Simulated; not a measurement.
# AlH₇N₂O (built from SMILES [H][H].[NH2][Al]([NH2])[OH]): search for a transition state

Wanted: the transition state of a four-centre ligand exchange (form Al1–H6, O2–H5 and break Al1–O2, H5–H6). The guess is relaxed with those distances held, a saddle search follows, and vibrations and two downhill relaxations check it.

Computed with an electronic-structure code, Gaussian basis. Level: PBE0-D4, def2-SVP first, then def2-TZVP.

152 further runs of the same task are left out: 152 set aside as unsound or not needed. Runs told in other sessions of the task aren't counted.

## Step 1: Starting geometry

The guess: 11 atoms, charge 0, spin multiplicity 1.

Atoms are counted from 1 here; the program's logs count them from 0.

Bond lengths: Al1–O2 1.755 Å, Al1–N3 1.785 Å, Al1–N4 1.785 Å, Al1–H5 1.696 Å, Al1–H6 1.708 Å, O2–H5 1.231 Å, O2–H7 0.956 Å, N3–H8 1.009 Å, N3–H9 1.010 Å, N4–H10 1.010 Å, N4–H11 1.009 Å. Angles: O2–Al1–N3 113.7°, O2–Al1–N4 113.8°, O2–Al1–H5 41.8°, O2–Al1–H6 82.1°, N3–Al1–N4 123.5°, N3–Al1–H5 117.7°, N3–Al1–H6 107.5°, N4–Al1–H5 117.8°, N4–Al1–H6 107.5°, H5–Al1–H6 40.4°, Al1–O2–H5 66.6°, Al1–O2–H7 166.8°, H5–O2–H7 126.7°, Al1–N3–H8 122.4°, Al1–N3–H9 130.1°, H8–N3–H9 107.5°, Al1–N4–H10 130.0°, Al1–N4–H11 122.5° and more.

Coordinates:

```xyz
11
AlH7N2O
Al   -0.05430   -0.04290   -0.02100
O     0.23920    1.66060   -0.32660
N     1.01240   -1.13220   -0.94950
N    -0.61720   -0.39110    1.63680
H    -0.79020    1.23860   -0.85400
H    -1.43510    0.26400   -0.97870
H     0.57970    2.55230   -0.37210
H     1.04260   -2.12770   -0.78690
H     1.64940   -0.92950   -1.70690
H    -0.91470    0.23910    2.36780
H    -0.71180   -1.33130    1.99110
```

Distances that are to change: Al1–H6 1.71 Å, O2–H5 1.23 Å, Al1–O2 1.76 Å, H5–H6 1.18 Å.

## Step 2: Constrained relaxation of the guess

Contents of hold/in.yaml:

```yaml
crystal:
  periodic: [false, false, false]
  atoms:
    - {symbol: Al, position_ang: [-0.054300, -0.042900, -0.021000]}
    - {symbol: O, position_ang: [0.239200, 1.660600, -0.326600]}
    - {symbol: N, position_ang: [1.012400, -1.132200, -0.949500]}
    - {symbol: N, position_ang: [-0.617200, -0.391100, 1.636800]}
    - {symbol: H, position_ang: [-0.790200, 1.238600, -0.854000]}
    - {symbol: H, position_ang: [-1.435100, 0.264000, -0.978700]}
    - {symbol: H, position_ang: [0.579700, 2.552300, -0.372100]}
    - {symbol: H, position_ang: [1.042600, -2.127700, -0.786900]}
    - {symbol: H, position_ang: [1.649400, -0.929500, -1.706900]}
    - {symbol: H, position_ang: [-0.914700, 0.239100, 2.367800]}
    - {symbol: H, position_ang: [-0.711800, -1.331300, 1.991100]}
basis:
  gaussian: {orbitals: def2-SVP}
hamiltonian: {xc: pbe0, dispersion: d4}
relax: {f_tol: 0.04, max_steps: 150, escape_saddle: false, constraints: [{distance: [0, 5]}, {distance: [1, 4]}, {distance: [0, 1]}, {distance: [4, 5]}]}
```

Launch:

```console
dft run in.yaml --threads 4 --pin off --events-out ev --progress --plain --max-ram 9574MiB
```

The runs that follow: Force constants to start from; Saddle search in the small basis; Saddle search in triple zeta; Checking the order of the point; Relaxing after a step of 0.30 Å one way along the mode; Relaxing after a step of 0.30 Å the other way along the mode.

Q: Predict the outcome of this session. Wanted: imaginary mode; barrier from the start side; barrier from the end side; energy of the step; pairs that change; zero-point energy at the saddle.

**Answer**, as computed:

```
                       quantity                                                       value
                 imaginary mode                                                  1148i cm⁻¹
    barrier from the start side                                                100.6 kJ/mol
      barrier from the end side                                                 58.5 kJ/mol
             energy of the step                                                +42.1 kJ/mol
              pairs that change  Al1–H6 formed, O2–H5 formed, Al1–O2 loosened, H5–H6 broken
zero-point energy at the saddle                                                    2.155 eV
```

**Reading.** One imaginary mode, 1148i cm⁻¹, makes this a first-order saddle. Going downhill both ways gives the intended start and end. A bond meant to break is only loosened at the end: the products stay bound as an adduct. At PBE0-D4/def2-TZVP the electronic barrier is 100.6 kJ/mol, about 41 kT at 298 K, and the step runs 42.1 kJ/mol uphill. With so stiff a mode tunnelling counts: Wigner's rough correction is a factor of 2.3 at 298 K. A step off the saddle overshot and began above it in energy, so the link to its end is likely but not proven.

Cost: 160 of the runs behind this (inputs of 2 to 11 atoms) took 0.15 s to 3.9 min of wall time each (median 3.4 s), on 4 threads of Intel Xeon at 2.5 GHz. Of these: PBE0-D4/def2-SVP (5 runs, 11 atoms), 1.3 s to 2 min each; PBE0-D4/def2-TZVP relaxation (4 runs, 2 to 9 atoms), 0.3 to 29 s each; PBE0-D4/def2-TZVP vibrational analysis (7 runs, 2 to 11 atoms), 0.5 s to 3.9 min each; PBE0-D4/def2-TZVP (2 runs, 11 atoms), 1.7 to 2.4 min each. Each time covers all that its run computed. The hosts were shared, so the times are rough. The program was a development build.
